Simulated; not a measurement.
# SnS5: a trial structure relaxed, part 2 of 4

The task: take a trial cell of SnS5 to zero force and stress.

DFT PBE, scalar-relativistic, plane waves, PAW. The steps go on from the part before.

## Step 3: A loose first relaxation

input.yaml reads:

```yaml
crystal:
  lattice:
    - [6.09626485, 0.0, 0.0]
    - [-3.04813242, 5.27952022, 0.0]
    - [0.0, 0.0, 4.84940385]
  atoms:
    - { symbol: Sn, position: [0.0, 0.0, 0.0] }
    - { symbol: S, position: [0.33333333, 0.66666667, 0.0] }
    - { symbol: S, position: [0.66666667, 0.33333333, 0.0] }
    - { symbol: S, position: [0.5, 0.0, 0.5] }
    - { symbol: S, position: [0.5, 0.5, 0.5] }
    - { symbol: S, position: [0.0, 0.5, 0.5] }
basis:
  ecutwfc: 420
kpoints:
  mp_grid: { grid: [3, 3, 4] }
hamiltonian:
  xc: pbe
scf:
  occupations: { method: gaussian, width: 0.1 }
  lower_state_search: "off"
output:
  forces: true
  stress: true
  eigenvalues: true
relax:
  adjacent_minimum: "off"
  f_tol: 0.04
  max_steps: 70
  cell: { stress_tol: 0.4 }
```

On the command line:

```sh
$ dft run input.yaml --threads 1 --pin off --max-ram 2560MiB --backend cpu --events-out ev --progress --plain --runs-dir out
```

Output:

```text
Warning: RAYON_NUM_THREADS=1 ignored (pool sized by the plan → 1); use --threads N
Engine: dft, x86_64-unknown-linux-gnu
Pseudopotentials: kind: paw
Pseudopotential: Sn, paw, valence charge 14, recommended cutoff 420 eV (normal), Sn.paw
Pseudopotential: S, paw, valence charge 6, recommended cutoff 420 eV (normal), S.paw
Functional definition: PBE
  parameter kappa = 0.804
  parameter beta = 0.06672455060314922
  exchange = pbe_x(kappa = kappa, mu = beta*pi^2/3)
  correlation = pbe_c(beta = beta)
Crystal: 6 atoms, lattice volume = 156.080 Å³
Basis set: ecut = 420 eV, 3047 PW (Γ), exchange–correlation on 90×90×72 points (8 copies of the dense FFT grid, shifted against one another)
Bands: 28, of which v1, the nominal top of the filled ones, is band 22 counted from 1 (21 counted from 0)
Symmetry: 24 space group operations
Space group: P6/mmm (ITA 191), of the structure as read, at distance tolerance 5.4e-5 Å
k-points: 9 of 36
Non-local potential: Sn, projectors of the file, l = 0: 2, l = 1: 2, l = 2: 2, l = 3: 2
Non-local potential: S, projectors of the file, l = 0: 2, l = 1: 2, l = 2: 2
PAW form: soft (Blöchl's): semilocal exchange-correlation on the pseudo side does not see the compensation charge
PAW one-centre angular grid: Sn, 590 points (default); XC on 64 Gauss nodes
PAW one-centre angular grid: S, 110 points (default); XC on 64 Gauss nodes
Initial density: superposition of atomic densities (neutral atoms: chi_scale 0, normalization atom), corrected by the library's trained network
Initial wavefunctions: pseudopotential atomic-orbital guess
Functional: x = pbe(κ = 0.804, μ = 0.2195149727645171), c = pbe(β = 0.06672455060314922)
SCF iter   1: F=—  HF=-10528.108249 eV  |F-HF|=—  |Δ(HF+E_count)|=         —  Δρ=3.57e-3  dr2=3.26e-2  ethr=1.77e-3  ⟨swp⟩=7.1  Hψ=1135  notcnv=0
preconditioner: auto → Kerker (q_TF=auto, 2.209 Å⁻¹)  [metal: Δε(μ)=0.040 eV  Ē_g=6.342 eV  σ=0.100 eV  W_gap=0.22  n_scr=26 (ndim 8)  ℏωp=17.3 eV  f_vac=0.002  D(μ)=8.11/eV (n_scr^D=70)]
SCF iter   2: F=—  HF=-10528.102384 eV  |F-HF|=—  |Δ(HF+E_count)|=   5.86e-3  Δρ=1.81e-3  dr2=1.16e-2  ethr=7.40e-5  ⟨swp⟩=1.7  Hψ=334  notcnv=0
SCF iter   3: F=—  HF=-10528.100647 eV  |F-HF|=—  |Δ(HF+E_count)|=   1.74e-3  Δρ=3.87e-4  dr2=6.26e-4  ethr=2.63e-5  ⟨swp⟩=2.4  Hψ=329  notcnv=0
SCF iter   4: F=—  HF=-10528.100566 eV  |F-HF|=—  |Δ(HF+E_count)|=   8.08e-5  Δρ=1.22e-4  dr2=2.75e-5  ethr=1.42e-6  ⟨swp⟩=2.3  Hψ=372  notcnv=0
SCF iter   5: F=—  HF=-10528.100728 eV  |F-HF|=—  |Δ(HF+E_count)|=   1.62e-4  Δρ=4.71e-5  dr2=4.60e-6  ethr=6.24e-8  ⟨swp⟩=2.0  Hψ=436  notcnv=0
SCF iter   6: F=—  HF=-10528.100730 eV  |F-HF|=—  |Δ(HF+E_count)|=   1.85e-6  Δρ=1.05e-5  dr2=3.69e-7  ethr=1.05e-8  ⟨swp⟩=2.2  Hψ=357  notcnv=0
SCF iter   7: F=-10528.100730 eV  HF=-10528.100730 eV  |F-HF|=2.14e-8  |Δ(HF+E_count)|=   2.76e-7  Δρ=4.01e-6  dr2=6.08e-8  ethr=2.27e-10  ⟨swp⟩=8.9  Hψ=1144  notcnv=0
SCF 1 converged in 7 iterations: F = -10528.100730 eV  dr2 = 6.08e-8
relax step   1: F+E_penalty+E_count = -10528.10072984 eV  Δ(F+E_penalty+E_count) = +0.000e0 eV  max|allowed force component| = 1.295e-16 eV/Å  Δτ_max = 0.0000 Å  P = -10.177 GPa  Ω = 156.080 Å³  (7 SCF iters, dr2 threshold 1.00e-7 eV, accepted)
Crystal: 6 atoms, lattice volume = 139.252 Å³
Basis set: ecut = 420 eV, 2715 PW (Γ), exchange–correlation on 90×90×72 points (8 copies of the dense FFT grid, shifted against one another)
Initial density: handed on by an earlier stage of this run
Initial wavefunctions: those handed on with the density
iter 1 solved again at ethr=7.76e-5 eV; its pass at ethr=3.10e-3 eV (dr2=3.41e-2 eV) is discarded
SCF iter   1: F=—  HF=-10529.148583 eV  |F-HF|=—  |Δ(HF+E_count)|=         —  Δρ=3.00e-3  dr2=3.30e-2  ethr=7.76e-5  ⟨swp⟩=1.0  Hψ=1370  notcnv=0
preconditioner: auto → Resta (q_TF=auto, 2.252 Å⁻¹)  ε∞=8.2  [insulator: Δε(μ)=0.140 eV  Ē_g=6.819 eV  σ=0.100 eV  W_gap=0.62  n_scr=26 (ndim 8)  ℏωp=18.3 eV  f_vac=0.000  D(μ)=6.25/eV (n_scr^D=58)  ε∞_Penn≈8.2]
SCF iter   2: F=—  HF=-10529.142424 eV  |F-HF|=—  |Δ(HF+E_count)|=   6.16e-3  Δρ=1.65e-3  dr2=1.07e-2  ethr=7.49e-5  ⟨swp⟩=1.4  Hψ=256  notcnv=0
SCF iter   3: F=—  HF=-10529.139361 eV  |F-HF|=—  |Δ(HF+E_count)|=   3.06e-3  Δρ=2.78e-4  dr2=2.31e-4  ethr=2.43e-5  ⟨swp⟩=2.0  Hψ=334  notcnv=0
SCF iter   4: F=—  HF=-10529.139364 eV  |F-HF|=—  |Δ(HF+E_count)|=   2.98e-6  Δρ=7.81e-5  dr2=6.89e-6  ethr=5.25e-7  ⟨swp⟩=2.1  Hψ=441  notcnv=0
SCF iter   5: F=—  HF=-10529.139367 eV  |F-HF|=—  |Δ(HF+E_count)|=   2.86e-6  Δρ=1.77e-5  dr2=6.41e-7  ethr=1.57e-8  ⟨swp⟩=2.0  Hψ=433  notcnv=0
SCF iter   6: F=-10529.139367 eV  HF=-10529.139367 eV  |F-HF|=2.06e-8  |Δ(HF+E_count)|=   2.47e-7  Δρ=4.26e-6  dr2=2.43e-8  ethr=1.36e-9  ⟨swp⟩=5.9  Hψ=1056  notcnv=0
SCF 2 converged in 6 iterations: F = -10529.139367 eV  dr2 = 2.43e-8
relax step   2: F+E_penalty+E_count = -10529.13936677 eV  Δ(F+E_penalty+E_count) = -1.039e0 eV  max|allowed force component| = 2.467e-17 eV/Å  Δτ_max = 0.0000 Å  P = -8.298 GPa  Ω = 139.252 Å³  energy of the carried Pulay correction = +7.348e-4 eV  (6 SCF iters, dr2 threshold 6.00e-7 eV, accepted)
Crystal: 6 atoms, lattice volume = 126.215 Å³
Basis set: ecut = 420 eV, 2487 PW (Γ), exchange–correlation on 90×90×72 points (8 copies of the dense FFT grid, shifted against one another)
iter 1 solved again at ethr=2.09e-4 eV; its pass at ethr=3.10e-3 eV (dr2=9.18e-2 eV) is discarded
SCF iter   1: F=—  HF=-10529.806637 eV  |F-HF|=—  |Δ(HF+E_count)|=         —  Δρ=4.52e-3  dr2=9.10e-2  ethr=2.09e-4  ⟨swp⟩=1.0  Hψ=1383  notcnv=0
preconditioner: auto → Resta (q_TF=auto, 2.289 Å⁻¹)  ε∞=8.0  [insulator: Δε(μ)=0.173 eV  Ē_g=7.305 eV  σ=0.100 eV  W_gap=0.77  n_scr=26 (ndim 8)  ℏωp=19.3 eV  f_vac=0.000  D(μ)=4.17/eV (n_scr^D=26)  ε∞_Penn≈8.0]
SCF iter   2: F=—  HF=-10529.792287 eV  |F-HF|=—  |Δ(HF+E_count)|=   1.43e-2  Δρ=2.18e-3  dr2=2.30e-2  ethr=2.07e-4  ⟨swp⟩=1.1  Hψ=253  notcnv=0
preconditioner: auto → Kerker (q_TF=auto, 2.289 Å⁻¹)  [metal: Δε(μ)=0.095 eV  Ē_g=7.319 eV  σ=0.100 eV  W_gap=0.49  n_scr=26 (ndim 8)  ℏωp=19.3 eV  f_vac=0.000  D(μ)=4.83/eV (n_scr^D=44)]
SCF iter   3: F=—  HF=-10529.787413 eV  |F-HF|=—  |Δ(HF+E_count)|=   4.87e-3  Δρ=5.21e-4  dr2=4.15e-4  ethr=5.22e-5  ⟨swp⟩=1.9  Hψ=281  notcnv=0
SCF iter   4: F=—  HF=-10529.787426 eV  |F-HF|=—  |Δ(HF+E_count)|=   1.26e-5  Δρ=1.24e-4  dr2=1.52e-5  ethr=9.44e-7  ⟨swp⟩=2.2  Hψ=464  notcnv=0
SCF iter   5: F=—  HF=-10529.787428 eV  |F-HF|=—  |Δ(HF+E_count)|=   1.98e-6  Δρ=3.66e-5  dr2=2.43e-6  ethr=3.45e-8  ⟨swp⟩=2.1  Hψ=403  notcnv=0
SCF iter   6: F=-10529.787429 eV  HF=-10529.787429 eV  |F-HF|=6.65e-8  |Δ(HF+E_count)|=   8.05e-7  Δρ=1.12e-5  dr2=4.61e-7  ethr=1.36e-9  ⟨swp⟩=6.7  Hψ=1147  notcnv=0
SCF 3 converged in 6 iterations: F = -10529.787429 eV  dr2 = 4.61e-7
relax step   3: F+E_penalty+E_count = -10529.78742860 eV  Δ(F+E_penalty+E_count) = -6.481e-1 eV  max|allowed force component| = 4.318e-17 eV/Å  Δτ_max = 0.0000 Å  P = -5.209 GPa  Ω = 126.215 Å³  energy of the carried Pulay correction = +1.367e-3 eV  (6 SCF iters, dr2 threshold 6.00e-7 eV, accepted)
Crystal: 6 atoms, lattice volume = 116.712 Å³
Basis set: ecut = 420 eV, 2269 PW (Γ), exchange–correlation on 90×90×72 points (8 copies of the dense FFT grid, shifted against one another)
iter 1 solved again at ethr=2.47e-4 eV; its pass at ethr=3.10e-3 eV (dr2=1.09e-1 eV) is discarded
SCF iter   1: F=—  HF=-10530.128744 eV  |F-HF|=—  |Δ(HF+E_count)|=         —  Δρ=5.26e-3  dr2=1.08e-1  ethr=2.47e-4  ⟨swp⟩=1.0  Hψ=1359  notcnv=0
preconditioner: auto → Resta (q_TF=auto, 2.319 Å⁻¹)  ε∞=7.7  [insulator: Δε(μ)=0.276 eV  Ē_g=7.741 eV  σ=0.100 eV  W_gap=0.51  n_scr=26 (ndim 8)  ℏωp=20.0 eV  f_vac=0.000  D(μ)=2.01/eV (n_scr^D=8)  ε∞_Penn≈7.7]
SCF iter   2: F=—  HF=-10530.109585 eV  |F-HF|=—  |Δ(HF+E_count)|=   1.92e-2  Δρ=3.21e-3  dr2=4.34e-2  ethr=2.45e-4  ⟨swp⟩=1.0  Hψ=252  notcnv=0
SCF iter   3: F=—  HF=-10530.097419 eV  |F-HF|=—  |Δ(HF+E_count)|=   1.22e-2  Δρ=7.17e-4  dr2=6.60e-4  ethr=9.87e-5  ⟨swp⟩=2.0  Hψ=343  notcnv=0
SCF iter   4: F=—  HF=-10530.097456 eV  |F-HF|=—  |Δ(HF+E_count)|=   3.69e-5  Δρ=2.16e-4  dr2=1.45e-4  ethr=1.50e-6  ⟨swp⟩=2.2  Hψ=456  notcnv=0
SCF iter   5: F=—  HF=-10530.097491 eV  |F-HF|=—  |Δ(HF+E_count)|=   3.51e-5  Δρ=7.76e-5  dr2=1.89e-5  ethr=3.30e-7  ⟨swp⟩=1.4  Hψ=252  notcnv=0
SCF iter   6: F=-10530.097490 eV  HF=-10530.097490 eV  |F-HF|=1.95e-8  |Δ(HF+E_count)|=   1.62e-6  Δρ=1.11e-5  dr2=2.64e-7  ethr=1.36e-9  ⟨swp⟩=5.7  Hψ=1276  notcnv=0
SCF 4 converged in 6 iterations: F = -10530.097490 eV  dr2 = 2.64e-7
relax step   4: F+E_penalty+E_count = -10530.09748957 eV  Δ(F+E_penalty+E_count) = -3.101e-1 eV  max|allowed force component| = 1.103e-16 eV/Å  Δτ_max = 0.0000 Å  P = -1.386 GPa  Ω = 116.712 Å³  energy of the carried Pulay correction = +1.869e-3 eV  (6 SCF iters, dr2 threshold 6.00e-7 eV, accepted)
Crystal: 6 atoms, lattice volume = 112.179 Å³
Basis set: ecut = 420 eV, 2221 PW (Γ), exchange–correlation on 90×90×72 points (8 copies of the dense FFT grid, shifted against one another)
iter 1 solved again at ethr=1.30e-4 eV; its pass at ethr=3.10e-3 eV (dr2=5.72e-2 eV) is discarded
SCF iter   1: F=—  HF=-10530.160900 eV  |F-HF|=—  |Δ(HF+E_count)|=         —  Δρ=4.91e-3  dr2=5.65e-2  ethr=1.30e-4  ⟨swp⟩=1.0  Hψ=1433  notcnv=0
preconditioner: auto → Resta (q_TF=auto, 2.334 Å⁻¹)  ε∞=4.9  [insulator: Δε(μ)=0.115 eV  Ē_g=11.719 eV  σ=0.100 eV  W_gap=0.57  n_scr=26 (ndim 8)  ℏωp=23.3 eV  f_vac=0.000  D(μ)=2.60/eV (n_scr^D=20)  ε∞_Penn≈4.9]
SCF iter   2: F=—  HF=-10530.152026 eV  |F-HF|=—  |Δ(HF+E_count)|=   8.87e-3  Δρ=2.82e-3  dr2=1.81e-2  ethr=1.28e-4  ⟨swp⟩=1.0  Hψ=252  notcnv=0
SCF iter   3: F=—  HF=-10530.148003 eV  |F-HF|=—  |Δ(HF+E_count)|=   4.02e-3  Δρ=3.35e-4  dr2=1.36e-4  ethr=4.10e-5  ⟨swp⟩=2.4  Hψ=361  notcnv=0
SCF iter   4: F=—  HF=-10530.148077 eV  |F-HF|=—  |Δ(HF+E_count)|=   7.46e-5  Δρ=7.43e-5  dr2=6.35e-6  ethr=3.09e-7  ⟨swp⟩=2.7  Hψ=448  notcnv=0
iter 5 did not close the SCF: its close was put off for the readings that it lacked (scf_convergence_deferred on its scf_iter line)
SCF iter   5: F=-10530.148078 eV  HF=-10530.148078 eV  |F-HF|=2.19e-9  |Δ(HF+E_count)|=   1.33e-7  Δρ=2.01e-5  dr2=3.94e-7  ethr=1.44e-8  ⟨swp⟩=2.1  Hψ=424  notcnv=0
SCF iter   6: F=-10530.148078 eV  HF=-10530.148078 eV  |F-HF|=5.96e-9  |Δ(HF+E_count)|=   6.95e-8  Δρ=4.57e-6  dr2=2.77e-8  ethr=8.96e-10  ⟨swp⟩=2.4  Hψ=968  notcnv=0
SCF 5 converged in 6 iterations: F = -10530.148078 eV  dr2 = 2.77e-8
relax step   5: F+E_penalty+E_count = -10530.14807757 eV  Δ(F+E_penalty+E_count) = -5.059e-2 eV  max|allowed force component| = 5.011e-17 eV/Å  Δτ_max = 0.0000 Å  P = +2.233 GPa  Ω = 112.179 Å³  energy of the carried Pulay correction = +2.128e-3 eV  (6 SCF iters, dr2 threshold 6.00e-7 eV, accepted)
Crystal: 6 atoms, lattice volume = 116.755 Å³
Basis set: ecut = 420 eV, 2281 PW (Γ), exchange–correlation on 90×90×72 points (8 copies of the dense FFT grid, shifted against one another)
iter 1 solved again at ethr=5.85e-5 eV; its pass at ethr=3.10e-3 eV (dr2=2.57e-2 eV) is discarded
SCF iter   1: F=—  HF=-10530.184660 eV  |F-HF|=—  |Δ(HF+E_count)|=         —  Δρ=2.63e-3  dr2=2.58e-2  ethr=5.85e-5  ⟨swp⟩=1.2  Hψ=1407  notcnv=0
preconditioner: auto → Kerker (q_TF=auto, 2.319 Å⁻¹)  [metal: Δε(μ)=0.039 eV  Ē_g=11.529 eV  σ=0.100 eV  W_gap=0.22  n_scr=26 (ndim 8)  ℏωp=22.8 eV  f_vac=0.000  D(μ)=3.92/eV (n_scr^D=26)]
SCF iter   2: F=—  HF=-10530.181435 eV  |F-HF|=—  |Δ(HF+E_count)|=   3.22e-3  Δρ=1.58e-3  dr2=9.96e-3  ethr=5.85e-5  ⟨swp⟩=1.1  Hψ=253  notcnv=0
SCF iter   3: F=—  HF=-10530.179247 eV  |F-HF|=—  |Δ(HF+E_count)|=   2.19e-3  Δρ=2.93e-4  dr2=2.51e-4  ethr=2.26e-5  ⟨swp⟩=1.6  Hψ=268  notcnv=0
SCF iter   4: F=—  HF=-10530.179250 eV  |F-HF|=—  |Δ(HF+E_count)|=   2.48e-6  Δρ=8.07e-5  dr2=9.89e-6  ethr=5.71e-7  ⟨swp⟩=2.4  Hψ=417  notcnv=0
SCF iter   5: F=—  HF=-10530.179247 eV  |F-HF|=—  |Δ(HF+E_count)|=   2.13e-6  Δρ=2.61e-5  dr2=1.25e-6  ethr=2.25e-8  ⟨swp⟩=2.0  Hψ=335  notcnv=0
SCF iter   6: F=-10530.179247 eV  HF=-10530.179248 eV  |F-HF|=1.30e-8  |Δ(HF+E_count)|=   4.28e-8  Δρ=8.49e-6  dr2=1.51e-7  ethr=1.36e-9  ⟨swp⟩=6.2  Hψ=1071  notcnv=0
SCF 6 converged in 6 iterations: F = -10530.179247 eV  dr2 = 1.51e-7
relax step   6: F+E_penalty+E_count = -10530.17924749 eV  Δ(F+E_penalty+E_count) = -3.117e-2 eV  max|allowed force component| = 3.103e-17 eV/Å  Δτ_max = 0.0000 Å  P = +0.167 GPa  Ω = 116.755 Å³  energy of the carried Pulay correction = +1.882e-3 eV  (6 SCF iters, dr2 threshold 6.00e-7 eV, accepted)
Basis set: ecut = 420 eV, 2281 PW (Γ), exchange–correlation on 80×80×54 points (8 copies of the dense FFT grid, shifted against one another)
Initial wavefunctions: pseudopotential atomic-orbital guess (no wavefunctions were taken with the density)
iter 1 solved again at ethr=3.63e-7 eV; its pass at ethr=3.10e-3 eV (dr2=1.60e-4 eV) is discarded
SCF iter   1: F=—  HF=-10530.177944 eV  |F-HF|=—  |Δ(HF+E_count)|=         —  Δρ=1.05e-4  dr2=1.51e-6  ethr=3.63e-7  ⟨swp⟩=3.0  Hψ=1824  notcnv=0
preconditioner: auto → Kerker (q_TF=auto, 2.319 Å⁻¹)  [metal: Δε(μ)=0.061 eV  Ē_g=11.543 eV  σ=0.100 eV  W_gap=0.32  n_scr=26 (ndim 8)  ℏωp=22.8 eV  f_vac=0.000  D(μ)=3.54/eV (n_scr^D=26)]
SCF iter   2: F=—  HF=-10530.177865 eV  |F-HF|=—  |Δ(HF+E_count)|=   7.89e-5  Δρ=5.39e-5  dr2=4.33e-7  ethr=3.42e-9  ⟨swp⟩=2.0  Hψ=431  notcnv=0
SCF iter   3: F=—  HF=-10530.177867 eV  |F-HF|=—  |Δ(HF+E_count)|=   1.77e-6  Δρ=8.89e-6  dr2=4.36e-8  ethr=9.83e-10  ⟨swp⟩=2.0  Hψ=424  notcnv=0
SCF iter   4: F=—  HF=-10530.177867 eV  |F-HF|=—  |Δ(HF+E_count)|=   4.13e-8  Δρ=1.46e-6  dr2=4.30e-9  ethr=9.91e-11  ⟨swp⟩=2.0  Hψ=406  notcnv=0
iter 5 did not close the SCF: its close was put off for the readings that it lacked (scf_convergence_deferred on its scf_iter line)
SCF iter   5: F=-10530.177867 eV  HF=-10530.177867 eV  |F-HF|=3.82e-11  |Δ(HF+E_count)|=  3.49e-10  Δρ=3.81e-7  dr2=3.08e-10  ethr=9.78e-12  ⟨swp⟩=2.1  Hψ=325  notcnv=0
SCF iter   6: F=-10530.177867 eV  HF=-10530.177867 eV  |F-HF|=0.00e0  |Δ(HF+E_count)|=  1.46e-11  Δρ=6.49e-8  dr2=6.66e-12  ethr=1.00e-12  ⟨swp⟩=2.2  Hψ=850  notcnv=0
SCF 7 converged in 6 iterations: F = -10530.177867 eV  dr2 = 6.66e-12
relax step   7: F+E_penalty+E_count = -10530.17786719 eV  Δ(F+E_penalty+E_count) = +1.380e-3 eV  max|allowed force component| = 3.084e-17 eV/Å  Δτ_max = 0.0000 Å  P = +0.166 GPa  Ω = 116.755 Å³  stress off target by 2.06e-1 GPa  SCF on the basis re-selected at this cell (its energy is not comparable with the rows above)  (6 SCF iters)
basis re-selected at this cell: Δ(F+E_penalty+E_count) = +1.380e-3 eV, ΔP = -0.001 GPa vs the last step (what re-selecting the basis moved, of the pressure what is left beyond the Pulay correction that the steps carried, after the strain that the cell walked since its last selection, with what the two solves' SCF thresholds leave and, on support functions, any second-order correction that the steps lacked; it is no measure of the basis error at this ecutwfc). The dense FFT grid was sized anew with the basis: this SCF ran on 40×40×27 points, the steps before it on 45×45×36, so part of this shift can come from that change (see relax.cell in the input reference). This SCF's stress stands 2.06e-1 GPa from its target on what of the cell is left free (relax.cell.stress_tol is 4.00e-1 GPa) and its largest allowed force component is 3.08e-17 eV/Å (relax.f_tol is 4.00e-2 eV/Å): within both
SCF converged after 6 iterations
Free energy (F): -10530.177867 eV
Harris-Foulkes:  -10530.177867 eV  (|F-HF|=0.00e0)
Internal energy: -10530.160168 eV  (E = F + TS)
E sigma→0 (E₀):  -10530.169017 eV
Entropy (-TS):   -0.017700 eV (-2.950 meV/atom)
Fermi energy:    8.521420 eV
--- Per-component energies (eV) ---
  E_band       = -64.962315
  E_kinetic    = 706.095983
  E_local      = -1323.128912  (includes V_loc(G=0)·N_el)
  E_nonlocal   = 113.969983
  E_hartree    = 669.033165
  E_xc         = -863.831549
  E_vxc        = -527.346852  (∫ρ·V_xc dr)
  E_paw        = -7132.527111  (= ΣΔE_a)
  E_vpaw       = -372.618794  (= ΣTr[D̂ρ^β])
  E_aug_tail   = 0.000008  (compensation charges beyond the density's cutoff)
  E_ewald      = -2699.771735
  E_smearing   = -0.017700  (= −TS)
  E_closure    = 0.000000  (closes the sum)
  Σ components = -10530.177867   (vs F -10530.177867, Δ=0.00e0)
--- Forces (eV/Å), atoms counted from 1 ---
  atom   1  Sn     0.00000000     0.00000000     0.00000000
  atom   2  S     -0.00000000    -0.00000000     0.00000000
  atom   3  S      0.00000000     0.00000000     0.00000000
  atom   4  S      0.00000000     0.00000000     0.00000000
  atom   5  S     -0.00000000     0.00000000     0.00000000
  atom   6  S      0.00000000     0.00000000     0.00000000
  max |Σ_I F_I| component: 2.31e-18 eV/Å
--- Stress (GPa, compression-positive) ---
        0.146165      -0.000000       0.000000
        0.000000       0.146165       0.000000
        0.000000       0.000000       0.205644
  P = ⅓ Tr σ = 0.1660 GPa (1.660 kbar)
--- Band table (eV; the first three rows and the last of 9) ---
  k-point 0: bands = ["-13.9042", "-13.9042", "-13.8784", "-13.8630", "-13.8630", "-7.8899", "-4.8652", "-3.9938", "-3.9938", "-1.2772", "1.4704", "2.2034", "2.6540", "2.6540", "4.8179", "5.3549", "6.3056", "6.3056", "6.3212", "6.3212", "7.3480", "7.3480", "8.5698", "9.5742", "9.5742", "11.2183", "12.1815", "12.1815"]
  k-point 1: bands = ["-13.9036", "-13.9036", "-13.8677", "-13.8677", "-13.8627", "-7.3607", "-4.5399", "-3.7578", "-3.7578", "-3.3236", "1.7594", "1.7808", "3.1806", "3.1806", "3.4466", "3.4466", "4.7874", "6.9928", "6.9928", "8.5089", "8.5089", "8.6644", "8.6947", "9.2045", "9.5990", "9.5990", "11.3612", "11.4398"]
  k-point 2: bands = ["-13.9030", "-13.9030", "-13.8725", "-13.8725", "-13.8470", "-6.0216", "-5.5324", "-4.1112", "-3.4765", "-3.4765", "0.3337", "2.2301", "2.2301", "2.3088", "4.3320", "4.3320", "5.2998", "5.2998", "6.8523", "8.3705", "8.3792", "8.7642", "8.9504", "8.9504", "10.3672", "10.3672", "11.3432", "11.3432"]
  k-point 8: bands = ["-13.9029", "-13.9029", "-13.8729", "-13.8729", "-13.8464", "-5.0695", "-5.0695", "-4.8923", "-4.8923", "-3.5650", "0.8531", "3.1172", "3.1172", "3.5256", "3.6627", "3.6627", "4.3452", "6.6928", "6.8167", "6.8167", "7.4101", "9.4942", "9.6723", "9.6723", "10.4749", "10.4749", "10.8152", "10.8785"]
--- Relaxed structure (6 steps of the walk, 6 accepted, 1 SCFs on fresh bases) ---
  F+E_penalty+E_count = -10530.17786719 eV   max|allowed force component| = 3.084e-17 eV/Å   (the final SCF, on the basis selected at the relaxed cell)
  cell:  # Å, volume = 116.7554 Å³
    - [5.889035665434834, -2.7886225483196457e-9, 0.0]
    - [-2.944517830302399, 5.100054491453474, 0.0]
    - [0.0, 0.0, 3.8873880456608494]
  atoms:
    - { symbol: Sn, position: [-9.545217621719427e-35, 1.1640430738269529e-34, 0.0] }
    - { symbol: S, position: [0.33333333333333326, 0.6666666666666665, 0.0] }
    - { symbol: S, position: [0.6666666666666666, 0.3333333333333333, 0.0] }
    - { symbol: S, position: [0.5, 5.169878828456423e-26, 0.49999999999999994] }
    - { symbol: S, position: [0.49999999999999994, 0.49999999999999994, 0.49999999999999994] }
    - { symbol: S, position: [-2.7755575615628914e-17, 0.49999999999999994, 0.49999999999999994] }
```

Wall time 10 s (1 thread of Intel Xeon 6975P-C (Granite Rapids), shared host); peak memory 0.46 GiB.

Relaxation path:

| step | energy from step 1 (eV/cell) | largest force component (eV/Å) | pressure (GPa) | volume (Å³) |
| --- | --- | --- | --- | --- |
| 1 | 0.0000 | 0.0000 | -10.18 | 156.08 |
| 2 | -1.0386 | 0.0000 | -8.30 | 139.25 |
| 3 | -1.6867 | 0.0000 | -5.21 | 126.21 |
| 4 | -1.9968 | 0.0000 | -1.39 | 116.71 |
| 5 | -2.0473 | 0.0000 | 2.23 | 112.18 |
| 6 | -2.0785 | 0.0000 | 0.17 | 116.76 |
| 7 | -2.0771 | 0.0000 | 0.17 | 116.76 |

Step 1 is the start. Step 7 repeats the geometry before it on a plane-wave basis chosen anew for that cell, so its energy need not be comparable with the rows above.

|  | before | after | change |
| --- | --- | --- | --- |
| a (Å) | 6.096 | 5.889 | -3.4 % |
| b (Å) | 6.096 | 5.889 | -3.4 % |
| c (Å) | 4.849 | 3.887 | -19.8 % |
| volume (Å³/atom) | 26.01 | 19.46 | -25.2 % |
| shortest distance (Å) | 2.996 | 2.582 | -13.8 % |
| space group (0.01 Å) | P6/mmm | P6/mmm | same |

The run keeps the 24 symmetry operations of the start, so it could not have lowered the symmetry.

(Continued in part 3 of 4.)
